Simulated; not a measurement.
# KDyI3: the cost of one run

Program: an electronic-structure code. Level of theory: DFT PBE, scalar-relativistic, plane waves, PAW; 4f electrons in the core of a trivalent norm-conserving potential. These are calculated values, not measurements.

1 further run of the same task is left out (for a known fault of the program).

### Step 1. Starting point

The structure is cubic, space group Pm-3m (No. 221). The conventional cell has a = 5.832 Å, b = 5.832 Å, c = 5.832 Å, α = 90.00°, β = 90.00°, γ = 90.00°. K (site symmetry m-3m) has 12 I at 4.12 Å in its first shell of neighbours. Dy (site symmetry m-3m) has 6 I at 2.92 Å in its first shell of neighbours. Around I (site symmetry 4/mmm) lie 2 Dy at 2.92 Å and 4 K at 4.12 Å.

Structure file:

```xyz
5
Lattice="5.8317 0.0000 0.0000 0.0000 5.8317 0.0000 0.0000 0.0000 5.8317" Properties=species:S:1:pos:R:3 pbc="T T T"
K     0.0000    0.0000    0.0000
Dy    2.9158    2.9158    2.9158
I     2.9158    2.9158    0.0000
I     2.9158    0.0000    2.9158
I     0.0000    2.9158    2.9158
```

The cell is invented: species swapped into a database cell of Nd3PbN (Pm-3m, No. 221), with I on the Nd sites, K on the Pb sites and Dy on the N sites. Its size is a rough estimate.

### Step 2. The guess as it stands, on a coarse mesh

The input, input.yaml:

```yaml
crystal:
  lattice:
    - [5.83166844, 0.0, 0.0]
    - [0.0, 5.83166844, 0.0]
    - [0.0, 0.0, 5.83166844]
  atoms:
    - { symbol: K, position: [0.0, 0.0, 0.0] }
    - { symbol: Dy, position: [0.5, 0.5, 0.5] }
    - { symbol: I, position: [0.5, 0.5, 0.0] }
    - { symbol: I, position: [0.5, 0.0, 0.5] }
    - { symbol: I, position: [0.0, 0.5, 0.5] }
basis:
  ecutwfc: 630
kpoints:
  mp_grid: { grid: [4, 4, 4] }
hamiltonian:
  xc: pbe
  pseudopotentials:
    kind: paw
    paw: { Dy: "pseudopotentials/pbe/nc/lanthanide_3plus/Dy.nc.paw" }
scf:
  occupations: { method: gaussian, width: 0.1 }
  lower_state_search: "off"
output:
  forces: true
  stress: true
  eigenvalues: true
```

The run is started by

```bash
$ dft run input.yaml --threads 1 --pin off --max-ram 2560MiB --backend cpu --events-out ev --progress --plain --runs-dir out
```

Q: Estimate wall time and peak memory on 1 thread of Intel Xeon at 2.50GHz (Skylake/Cascade Lake), shared host.

About 29 s, with a peak of 0.53 GiB.
